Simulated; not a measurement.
# Ni2C3: a trial structure relaxed

Aim: relax Ni2C3 from this start, A-type sesquioxide type (P-3m1, No. 164), and see where it ends.

Program: an electronic-structure code. Level of theory: DFT PBE, scalar-relativistic, plane waves, PAW. These are calculated values, not measurements.

### Step 1. The system as given

It takes space group P-3m1 (No. 164, trigonal). The conventional cell has a = 3.128 Å, b = 3.128 Å, c = 4.866 Å, α = 90.00°, β = 90.00°, γ = 120.00°. Ni (site symmetry 3m) is surrounded by 7 C at 1.88 to 2.16 Å. C (site symmetry -3m) is surrounded by 6 Ni at 2.16 Å. C (site symmetry 3m) is surrounded by 4 Ni at 1.88 to 1.95 Å.

Structure file:

```
CELL_PARAMETERS angstrom
3.12773 0.00000 0.00000
-1.56386 2.70869 0.00000
0.00000 0.00000 4.86624
ATOMIC_POSITIONS crystal
Ni 0.33333 0.66667 0.24500
Ni 0.66667 0.33333 0.75500
C 0.00000 0.00000 0.00000
C 0.33333 0.66667 0.64500
C 0.66667 0.33333 0.35500
```

### Step 2. A first look at the start

Input file input.yaml:

```yaml
crystal:
  lattice:
    - [3.1277285984, 0.0, 0.0]
    - [-1.5638642992, 2.7086924223, 0.0]
    - [0.0, 0.0, 4.8662376416]
  atoms:
    - { symbol: Ni, position: [0.3333333333, 0.6666666667, 0.245], spin: 2.0 }
    - { symbol: Ni, position: [0.6666666667, 0.3333333333, 0.755], spin: 2.0 }
    - { symbol: C, position: [0.0, 0.0, 0.0] }
    - { symbol: C, position: [0.3333333333, 0.6666666667, 0.645] }
    - { symbol: C, position: [0.6666666667, 0.3333333333, 0.355] }
basis:
  ecutwfc: 420
kpoints:
  mp_grid: { grid: [6, 6, 4] }
hamiltonian:
  xc: pbe
scf:
  occupations: { method: gaussian, width: 0.1 }
  lower_state_search: "off"
output:
  forces: true
  stress: true
  eigenvalues: true
  populations: true
magnetization:
  spin_polarized: true
```

On the command line:

```console
> dft run input.yaml --threads 1 --pin off --max-ram 2560MiB --backend cpu --events-out ev --progress --plain --runs-dir out
```

The log of the run (excerpt; [...] marks lines left out):

```text
Warning: RAYON_NUM_THREADS=1 ignored (pool sized by the plan → 1); use --threads N
[...]
Pseudopotentials: kind: paw
Pseudopotential: Ni, paw, valence charge 18, recommended cutoff 420 eV (normal), Ni.paw
Pseudopotential: C, paw, valence charge 4, recommended cutoff 420 eV (normal), C.paw
Functional definition: PBE
[...]
Crystal: 5 atoms, lattice volume = 41.227 Å³
Basis set: ecut = 420 eV, 797 PW (Γ), exchange–correlation on 48×48×72 points (8 copies of the dense FFT grid, shifted against one another)
Bands: 32, of which v1, the nominal top of the filled ones, is band 24 counted from 1 (23 counted from 0)
Symmetry: 12 space group operations
Space group: P-3m1 (ITA 164), of the structure as read, at distance tolerance 3.5e-5 Å
Magnetic group: BNS 164.85 (UNI 1315), of the structure as read, at distance tolerance 3.5e-5 Å
k-points: 24 of 144
[...]
WARN: the starting moments were not kept: the SCF closed with an absolute magnetisation of 1.3e-6 μB, where they sum to 4 μB in size (2 sites). That is at most 0.1 of that sum. Measured as dr2_m measures the in/out step, that magnetisation stands 8.0e-13 eV from none, at or under the [...]
E sigma→0 (E₀):  -12423.624624 eV
Entropy (-TS):   -0.014487 eV (-2.897 meV/atom)
Fermi energy:    15.324038 eV
[...]
--- Forces (eV/Å), atoms counted from 1 ---
  atom   1  Ni    -0.00000000     0.00000000    -1.40900938
  atom   2  Ni    -0.00000000    -0.00000000     1.40900938
  atom   3  C      0.00000000     0.00000000     0.00000000
  atom   4  C      0.00000000    -0.00000000    -1.14592561
  atom   5  C     -0.00000000     0.00000000     1.14592561
[...]
--- Stress (GPa, compression-positive) ---
       12.846059      -0.000000       0.000000
        0.000000      12.846059       0.000000
        0.000000       0.000000      17.027638
  P = ⅓ Tr σ = 14.2399 GPa (142.399 kbar)
--- Band table (eV; the first three rows and the last of 48) ---
[...]
--- Löwdin populations: 5 sites ---
  site symbol       q [e]    m [muB]
     0     Ni     17.0470    -0.0000
     1     Ni     17.0470    -0.0000
     2      C      4.7628    -0.0000
     3      C      4.4719     0.0000
     4      C      4.4719     0.0000
  spilling = 0.004151 (of n_electrons = 48.000000)
```

Wall time 6.9 s (1 thread of Arm Neoverse V2, shared host); peak memory 0.33 GiB.

By site:

| atom | Löwdin electrons |
| --- | --- |
| Ni1 | 17.05 |
| Ni2 | 17.05 |
| C3 | 4.76 |
| C4 | 4.47 |
| C5 | 4.47 |

The Löwdin counts miss 0.20 of the 48 electrons, which the atomic orbitals do not span, so they are no charges.

Read-out: pressure 14.2 GPa, largest force 1.41 eV/Å, gap on this mesh none (metal). With stress or forces this large, a rough relaxation on a coarse mesh goes ahead of the careful one.

(Part 1 of 4 ends here.)
